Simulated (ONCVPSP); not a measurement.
# Cu: generating and testing an ONCV potential

Task: generate the file, and judge it by its errors in other configurations, its logarithmic derivatives, its ghosts and its cutoff.

Method: ONCVPSP 4.0.1.1 (patched build), PBE, scalar-relativistic.

## (1) Settings

Typed settings, in words:

| Property | Result |
| --- | --- |
| element | copper (Cu, Z = 29) |
| type | optimised norm-conserving Vanderbilt (ONCV) |
| frozen core | [Ne] |
| valence charge | 19 |
| reference configuration | 3s2 3p6 3d10 4s0.5 4p0.5 |
| partial waves | 3s+4s: rc 1.10 bohr, ncon 3, nbas 7, qcut 12.9 1/bohr, 2 projectors; 3p+4p: rc 1.25 bohr, ncon 3, nbas 7, qcut 9.4 1/bohr, 2 projectors; 3d: rc 1.35 bohr, ncon 4, nbas 9, qcut 9.5 1/bohr, 2 projectors, debl 1.7 Ha |
| local potential | polynomial inside 1.00 bohr (lpopt 5, dvloc0 0 Ha) |
| core correction | Teter function fitted to the true core (icmod 2), fcfact 0.25 |

## (2) Generation

Contents of Cu.dat:

```
# ATOM AND REFERENCE CONFIGURATION
# atsym  z   nc   nv     iexc    psfile
  Cu 29.00    3    5        4      upf
#
#   n    l    f
    1    0    2.00
    2    0    2.00
    2    1    6.00
    3    0    2.00
    3    1    6.00
    3    2   10.00
    4    0    0.50
    4    1    0.50
#
# PSEUDOPOTENTIAL AND OPTIMIZATION
# lmax
    2
#
#   l,   rc,      ep,       ncon, nbas, qcut
    0    1.10    0.00    3    7   12.90
    1    1.25    0.00    3    7    9.40
    2    1.35    0.00    4    9    9.50
#
# LOCAL POTENTIAL
# lloc, lpopt,  rc(5),   dvloc0
    4    5    1.00    0.00
#
# VANDERBILT-KLEINMAN-BYLANDER PROJECTORs
# l, nproj, debl
    0    2    3.80
    1    2    1.10
    2    2    1.70
#
# MODEL CORE CHARGE
# icmod, fcfact, rcfact
    2    0.25    0.90
#
# LOG DERIVATIVE ANALYSIS
# epsh1, epsh2, depsh
   -6.00    5.00    0.04
#
# OUTPUT GRID
# rlmax, drl
    6.00    0.01
#
# TEST CONFIGURATIONS
# ncnf
    4
# nvcnf
#   n    l    f
    5
    3    0    2.00
    3    1    6.00
    3    2   10.00
    4    0    1.00
    4    1    0.00
#
    5
    3    0    2.00
    3    1    6.00
    3    2   10.00
    4    0    0.00
    4    1    0.00
#
    5
    3    0    2.00
    3    1    6.00
    3    2    9.00
    4    0    0.00
    4    1    0.00
#
    5
    3    0    2.00
    3    1    6.00
    3    2    9.00
    4    0    2.00
    4    1    0.00
#
```

Command:

```console
$ oncvpsp.x < Cu.dat > Cu.out
```

What the program wrote to Cu.out (without the consistency checks and plot data):

```text
ONCVPSP  (Optimized Norm-Conservinng Vanderbilt PSeudopotential)
scalar-relativistic version 4.0.1.1, modified

#   n    l    f        energy (Ha)
    1    0    2.00    -3.2531653E+02
    2    0    2.00    -3.9084380E+01
    2    1    6.00    -3.3737658E+01
    3    0    2.00    -4.2573495E+00
    3    1    6.00    -2.6936304E+00
    3    2   10.00    -2.2711119E-01
    4    0    0.50    -1.9908346E-01
    4    1    0.50    -4.6691018E-02

Reference configufation results
  iterations    34
  all-electron total energy (Ha)   -1.65477534D+03

Begin loop to  construct optimized pseudo wave functions
and semi-local pseudopoentials for all angular momenta

Calculating optimized projector #   1

 for l=   0

    Fraction of norm inside rc  0.915221
    Optimizing pswf for qcut=  12.90 a_B^-1,  ecut=  83.26 Ha
    Residual kinetic energy error=  2.25D-07 Ha

    Energy error per electron        Cutoff
         Ha          eV             Ha
         0.01000     0.27211       41.37
         0.00100     0.02721       53.83
         0.00010     0.00272       63.48
         0.00001     0.00027       71.40

Calculating optimized projector #   2

 for l=   0

    Fraction of norm inside rc  0.026674
    Optimizing pswf for qcut=  12.90 a_B^-1,  ecut=  83.26 Ha
    Residual kinetic energy error=  2.97D-08 Ha

    Energy error per electron        Cutoff
         Ha          eV             Ha
         0.01000     0.27211       23.72
         0.00100     0.02721       42.51
         0.00010     0.00272       55.42
         0.00001     0.00027       65.53

Calculating optimized projector #   1

 for l=   1

    Fraction of norm inside rc  0.930620
    Optimizing pswf for qcut=   9.41 a_B^-1,  ecut=  44.24 Ha
    Residual kinetic energy error=  3.01D-05 Ha

    Energy error per electron        Cutoff
         Ha          eV             Ha
         0.01000     0.27211       29.91
         0.00100     0.02721       36.32
         0.00010     0.00272       41.52
         0.00001     0.00027       81.36

Calculating optimized projector #   2

 for l=   1

    Fraction of norm inside rc  0.009122
    Optimizing pswf for qcut=   9.41 a_B^-1,  ecut=  44.24 Ha
    Residual kinetic energy error=  1.61D-06 Ha

    Energy error per electron        Cutoff
         Ha          eV             Ha
         0.01000     0.27211       16.40
         0.00100     0.02721       26.18
         0.00010     0.00272       33.95
         0.00001     0.00027       40.05

   Wellstate for l =  2  n =  5
     eigenvalue =   1.4729
     asymptotic potential =   1.9729
     half-point radius =  4.2612

Calculating optimized projector #   1

 for l=   2

    Fraction of norm inside rc  0.771056
    Optimizing pswf for qcut=   9.51 a_B^-1,  ecut=  45.19 Ha
    Residual kinetic energy error=  7.20D-04 Ha

    Energy error per electron        Cutoff
         Ha          eV             Ha
         0.01000     0.27211       37.74
         0.00100     0.02721       44.20
         0.00010     0.00272      153.16
         0.00001     0.00027      216.16

Calculating optimized projector #   2

 for l=   2

    Fraction of norm inside rc  0.057687
    Optimizing pswf for qcut=   9.51 a_B^-1,  ecut=  45.19 Ha
    Residual kinetic energy error=  5.44D-04 Ha

    Energy error per electron        Cutoff
         Ha          eV             Ha
         0.01000     0.27211       35.41
         0.00100     0.02721       43.23
         0.00010     0.00272       70.28
         0.00001     0.00027      190.67

Construct Vanderbilt / Kleinmman-Bylander projectors

B matrix Hermiticity error, ll=   0
   1   2    4.4095E-04

  Orthonormal projector coefficients  3.6919E+01  3.1584E+00

B matrix Hermiticity error, ll=   1
   1   2    1.3743E-04

  Orthonormal projector coefficients -1.8766E+00 -6.8742E-01

B matrix Hermiticity error, ll=   2
   1   2   -1.5869E-04

  Orthonormal projector coefficients -8.2674E+00 -3.4892E+00

Model core correction analysis
  based on d2Exc/dn_idn_j

d2excae - all-electron derivatives

   -4.332535D-02   -4.008538D-02   -2.768144D-02   -1.668221D-03
   -4.437842D-04
   -4.008556D-02   -3.842797D-02   -2.736275D-02   -2.034792D-03
   -5.136921D-04
   -2.768180D-02   -2.736296D-02   -2.484689D-02   -7.699835D-03
   -2.757459D-03
   -1.668016D-03   -2.034318D-03   -7.698213D-03   -3.598206D-02
   -2.465688D-02
   -4.437766D-04   -5.136381D-04   -2.755094D-03   -2.464377D-02
   -3.385645D-02

d2excps - pseudofunction derivatives with no core correction

   -4.875644D-02   -4.255201D-02   -2.747432D-02   -2.153007D-03
   -5.383444D-04
   -4.255310D-02   -3.984990D-02   -2.804814D-02   -2.258754D-03
   -5.665073D-04
   -2.747464D-02   -2.804829D-02   -2.569807D-02   -7.535672D-03
   -2.730258D-03
   -2.152732D-03   -2.258299D-03   -7.534046D-03   -3.599574D-02
   -2.466112D-02
   -5.383609D-04   -5.664579D-04   -2.727897D-03   -2.464800D-02
   -3.385841D-02

rms 2nd derivative error    1.357804E-03

amplitude prefactor, scale prefactor
    8.9043    1.2116

d2excps - pseudofunction derivatives with core correction

   -4.130389D-02   -3.918947D-02   -2.721966D-02   -1.728941D-03
   -4.738461D-04
   -3.918956D-02   -3.791209D-02   -2.788356D-02   -2.066168D-03
   -5.293214D-04
   -2.721985D-02   -2.788370D-02   -2.576782D-02   -7.516469D-03
   -2.725952D-03
   -1.728740D-03   -2.065699D-03   -7.514843D-03   -3.597185D-02
   -2.465749D-02
   -4.738389D-04   -5.292688D-04   -2.723590D-03   -2.464437D-02
   -3.385771D-02

rms 2nd derivative error    5.605722E-04

Pseudoatom total energy -189.811436

Diagnostic tests using Vanderbilt-Kleinman-Bylander pseudopotentials
  1 or more projectors used as specified by nproj input data

   l    rcore       rmatch      e in        delta e   norm test  slope test

   0   1.1036626   1.1371722  -4.2573495   0.0001284   0.9999837   0.9999996
   0   1.1036626   1.1371722  -0.1990835   0.0000165   1.0001738   1.0000789

   1   1.2513936   1.2893886  -2.6936304  -0.0000542   1.0002252   1.0002155
   1   1.2513936   1.2893886  -0.0466910   0.0000023   1.0000730   1.0000618

   2   1.3525947   1.3936624  -0.2271112  -0.0000048   1.0001292   1.0001345
   2   1.3525947   1.3936624   1.4728888   0.0000176   1.0002686   1.0002686

 Testing for bound ghosts
   n   l    E NL Schr. Eq   E Basis Diag.   E Cutoff

   1   0       -4.257221       -4.257210    155.68
   2   0       -0.199067        0.085974    155.68

   2   1       -2.693685       -2.693633    142.92
   3   1       -0.046689        0.284405    142.92

   3   2       -0.227116       -0.222433    242.31

 Testing for highly-localized positive-energy ghosts
       l    <radius>/rc     E Basis Diag.   E Cutoff

       0        0.230183       53.240387    155.68  WARNING - GHOST(+)

Test configuration 0

   n   l     f        eae           eps        diff
   1   0  2.0000 -325.31653246
   2   0  2.0000  -39.08438029
   2   1  6.0000  -33.73765802
   3   0  2.0000   -4.25734952   -4.25722114    1.28D-04
   3   1  6.0000   -2.69363044   -2.69368463   -5.42D-05
   3   2 10.0000   -0.22711119   -0.22711597   -4.77D-06
   4   0  0.5000   -0.19908346   -0.19906699    1.65D-05
   4   1  0.5000   -0.04669102   -0.04668874    2.28D-06

    Total energies and differences
      AE_ref= -1.65477534D+03  AE_tst= -1.65477534D+03  dif=  0.00D+00
      PS_ref= -1.89811436D+02  PS_tst= -1.89811436D+02  dif= -3.22D-11
      PSP excitation error=  3.22D-11

Test configuration 1

   n   l     f        eae           eps        diff
   1   0  2.0000 -325.27451999
   2   0  2.0000  -39.04522397
   2   1  6.0000  -33.69828223
   3   0  2.0000   -4.21529237   -4.21524988    4.25D-05
   3   1  6.0000   -2.65123870   -2.65143899   -2.00D-04
   3   2 10.0000   -0.18516466   -0.18507403    9.06D-05
   4   0  1.0000   -0.16941097   -0.16948820   -7.72D-05

    Total energies and differences
      AE_ref= -1.65477534D+03  AE_tst= -1.65484922D+03  dif= -7.39D-02
      PS_ref= -1.89811436D+02  PS_tst= -1.89885301D+02  dif= -7.39D-02
      PSP excitation error= -1.63D-05

Test configuration 2

   n   l     f        eae           eps        diff
   1   0  2.0000 -325.59186900
   2   0  2.0000  -39.35290449
   2   1  6.0000  -34.00678728
   3   0  2.0000   -4.53200588   -4.53165971    3.46D-04
   3   1  6.0000   -2.96913099   -2.96884887    2.82D-04
   3   2 10.0000   -0.50194273   -0.50216669   -2.24D-04

    Total energies and differences
      AE_ref= -1.65477534D+03  AE_tst= -1.65454971D+03  dif=  2.26D-01
      PS_ref= -1.89811436D+02  PS_tst= -1.89585917D+02  dif=  2.26D-01
      PSP excitation error=  1.13D-04

Test configuration 3

psatom: WARNING lschvkbb convergence error n,l,iter=   3   1   4
ea(ii),et,emin,emax -5.114430E-02 -5.625873E-02 -5.625873E-02 -5.625873E-02
run_config: WARNING for fully non-local PS atom, stg. 1
 WARNING no output for configuration 4

Test configuration 4

   n   l     f        eae           eps        diff
   1   0  2.0000 -325.46576020
   2   0  2.0000  -39.25781283
   2   1  6.0000  -33.90875409
   3   0  2.0000   -4.40982368   -4.40827080    1.55D-03
   3   1  6.0000   -2.84098750   -2.84023324    7.54D-04
   3   2  9.0000   -0.34980146   -0.34727145    2.53D-03
   4   0  2.0000   -0.21359831   -0.21407988   -4.82D-04

    Total energies and differences
      AE_ref= -1.65477534D+03  AE_tst= -1.65477676D+03  dif= -1.41D-03
      PS_ref= -1.89811436D+02  PS_tst= -1.89814188D+02  dif= -2.75D-03
      PSP excitation error=  1.34D-03
```

It took 5.8 s on 1 thread of Neoverse-N1, shared host.

All-electron and pseudo partial waves u(r) = r·R(r), from the program's wave files:

```
r (bohr)   3d AE   3d PS    3p AE   3p PS
   0.068  0.0428  0.0040  -0.4669  0.0377
   0.135  0.1924  0.0295  -0.6466  0.1429
   0.202  0.3917  0.0922  -0.3816  0.3025
   0.270  0.5861  0.2004   0.0685  0.4989
   0.338  0.7438  0.3498   0.5081  0.7056
   0.405  0.8558  0.5242   0.8473  0.8957
   0.473  0.9279  0.7085   1.0769  1.0550
   0.540  0.9642  0.8746   1.2000  1.1654
   0.608  0.9739  1.0067   1.2434  1.2248
   0.675  0.9640  1.0877   1.2278  1.2323
   0.742  0.9411  1.1172   1.1742  1.1966
   0.810  0.9091  1.0996   1.0963  1.1267
   0.878  0.8721  1.0453   1.0061  1.0352
   0.945  0.8330  0.9689   0.9129  0.9350
   1.013  0.7923  0.8822   0.8190  0.8323
   1.080  0.7524  0.8009   0.7305  0.7363
   1.148  0.7129  0.7318   0.6465  0.6479
   1.215  0.6752  0.6797   0.5705  0.5704
   1.283  0.6386  0.6388   0.5004  0.5003
   1.350  0.6042  0.6042   0.4385  0.4384
   1.418  0.5712  0.5711   0.3824  0.3824
   1.485  0.5405  0.5404   0.3335  0.3334
   1.553  0.5110  0.5109   0.2896  0.2895
   1.620  0.4837  0.4836   0.2517  0.2516
   1.688  0.4575  0.4575   0.2179  0.2179
   1.755  0.4333  0.4332   0.1889  0.1889
```

Densities times 4π (e/bohr³); a dash where the program caps the true core:

| r (bohr) | pseudo valence | true core | model core |
| --- | --- | --- | --- |
| 0.068 | 10.46 | – | 451.3 |
| 0.202 | 25.68 | – | 253.4 |
| 0.338 | 48.6 | 97.63 | 72.79 |
| 0.473 | 63.62 | 8.97 | 8.671 |
| 0.608 | 60.33 | 0.7678 | 0.1657 |
| 0.742 | 43.45 | 0.06552 | 0.0101 |
| 0.878 | 25.11 | 0.005417 | 0.0002056 |
| 1.013 | 12.82 | 0.0004622 | 0.0003949 |
| 1.148 | 6.51 | 4.004e-05 | 9.862e-06 |
| 1.283 | 3.651 | 3.524e-06 | 1.972e-05 |
| 1.418 | 2.206 | 3.554e-07 | 0 |
| 1.553 | 1.393 | 0 | 0 |
| 1.688 | 0.9168 | 0 | 0 |

## (3) Transferability, from the output's test configurations

1 test gave no usable energy difference (3s2 3p6 3d9 4s0 4p0).

The tests as a table, with energies relative to 3s2 3p6 3d10 4s0.5 4p0.5.

```tsv
valence configuration	charge	ΔE all-electron (eV)	error AE − PS (meV)
3s2 3p6 3d10 4s1 4p0	0	-2.010	-0.4
3s2 3p6 3d10 4s0 4p0	+1	6.140	+3.1
3s2 3p6 3d9 4s2 4p0	0	-0.038	+36
```

## (4) Logarithmic derivatives

Taken from the files of the generation run. The phase is arctan(r·R′/R) of the radial function R, unwrapped, with energies in Ha. A pole is an energy at which the radial function vanishes at the test radius. The pseudo phase is shifted by a multiple of π to meet the all-electron one at the reference energy. Levels narrower than the energy grid can be missing from the poles. The last column is the largest difference on the grid between −0.5 and +0.5 Ha.

| channel | radius (bohr) | reference (Ha) | poles AE | poles PS | window around the reference with phases within 0.05 rad (Ha) | largest difference near zero (rad) |
| --- | --- | --- | --- | --- | --- | --- |
| s | 1.12 | -0.20 | -3.09 | -3.09 | the whole range | 0.000 |
| p | 1.27 | -0.05 | -2.02 | -2.02 | the whole range | 0.000 |
| d | 1.37 | -0.23 | 0.47 | 0.47 | the whole range | 0.000 |

Phases (rad) along the scan:

| E (Ha) | s AE | s PS | p AE | p PS |
| --- | --- | --- | --- | --- |
| -5.96 | 0.448 | 0.449 | 1.185 | 1.185 |
| -5.40 | -0.252 | -0.251 | 1.129 | 1.129 |
| -4.84 | -0.941 | -0.941 | 1.037 | 1.037 |
| -4.28 | -1.284 | -1.284 | 0.858 | 0.858 |
| -3.72 | -1.456 | -1.456 | 0.370 | 0.370 |
| -3.16 | -1.560 | -1.560 | -0.753 | -0.753 |
| -2.60 | -1.633 | -1.633 | -1.348 | -1.348 |
| -2.04 | -1.691 | -1.691 | -1.565 | -1.565 |
| -1.48 | -1.742 | -1.742 | -1.683 | -1.683 |
| -0.92 | -1.791 | -1.790 | -1.770 | -1.770 |
| -0.36 | -1.841 | -1.841 | -1.849 | -1.849 |
| 0.20 | -1.897 | -1.897 | -1.934 | -1.934 |
| 0.76 | -1.962 | -1.962 | -2.040 | -2.040 |
| 1.32 | -2.044 | -2.044 | -2.188 | -2.188 |
| 1.88 | -2.152 | -2.151 | -2.416 | -2.416 |
| 2.44 | -2.302 | -2.301 | -2.782 | -2.783 |
| 3.00 | -2.520 | -2.516 | -3.284 | -3.287 |
| 3.56 | -2.833 | -2.824 | -3.745 | -3.748 |
| 4.12 | -3.225 | -3.210 | -4.047 | -4.050 |
| 4.68 | -3.604 | -3.586 | -4.232 | -4.234 |

## (5) Convergence and ghost test

From the same output: the cutoffs (Ha) at which the residual kinetic energy of the hardest occupied pseudo-wave falls to 1 and 0.1 mHa per electron are 54 Ha and 153 Ha.

The program's own ghost test: no bound ghost flagged; GHOST(+) flagged for s at 1448.7 eV.

Cutoff (Ha) at which the first wave of each channel reaches a given error (Ha per electron):

```
  error     s     p      d
1.0e-02  41.4  29.9   37.7
3.2e-03  47.9  33.3   40.8
1.0e-03  53.8  36.3   44.2
3.2e-04  58.9  38.8   74.6
1.0e-04  63.5  41.5  153.2
3.2e-05  67.6  44.5  171.5
1.0e-05  71.4  81.4  216.2
```

## (6) Results

```
                                                quantity                                               value
  cutoffs for 1 and 0.1 mHa per electron, occupied waves                                    54 Ha and 153 Ha
                                            bound ghosts                                          none found
                                          GHOST(+) flags                                        s at 1449 eV
                            largest test error (AE − PS)  +36 meV, for 3s2 3p6 3d9 4s2 4p0 (1 test unsolved)
largest phase difference near zero energy, channels read                                           0.000 rad
 rms error of d²Exc/dn², without and with the model core                                   1.36 and 0.56 mHa
```

In words: By total energies transferability is fair where solved: the largest error is 36 meV on 0.0 eV, for 3s2 3p6 3d9 4s2 4p0. Of the tests 1 gave no usable energy difference, which is a warning in itself. It counts as hard, with 54 Ha needed at the looser tolerance. The tighter tolerance needs 153 Ha, and converged work needs a cutoff nearer that. At the looser tolerance the 3s wave is the slowest; 3d needs 44 Ha. No bound ghost shows below the valence levels. Near zero energy the phases of the channels with partial waves agree within 0.001 rad. The program also flags highly localised states, GHOST(+) (s).
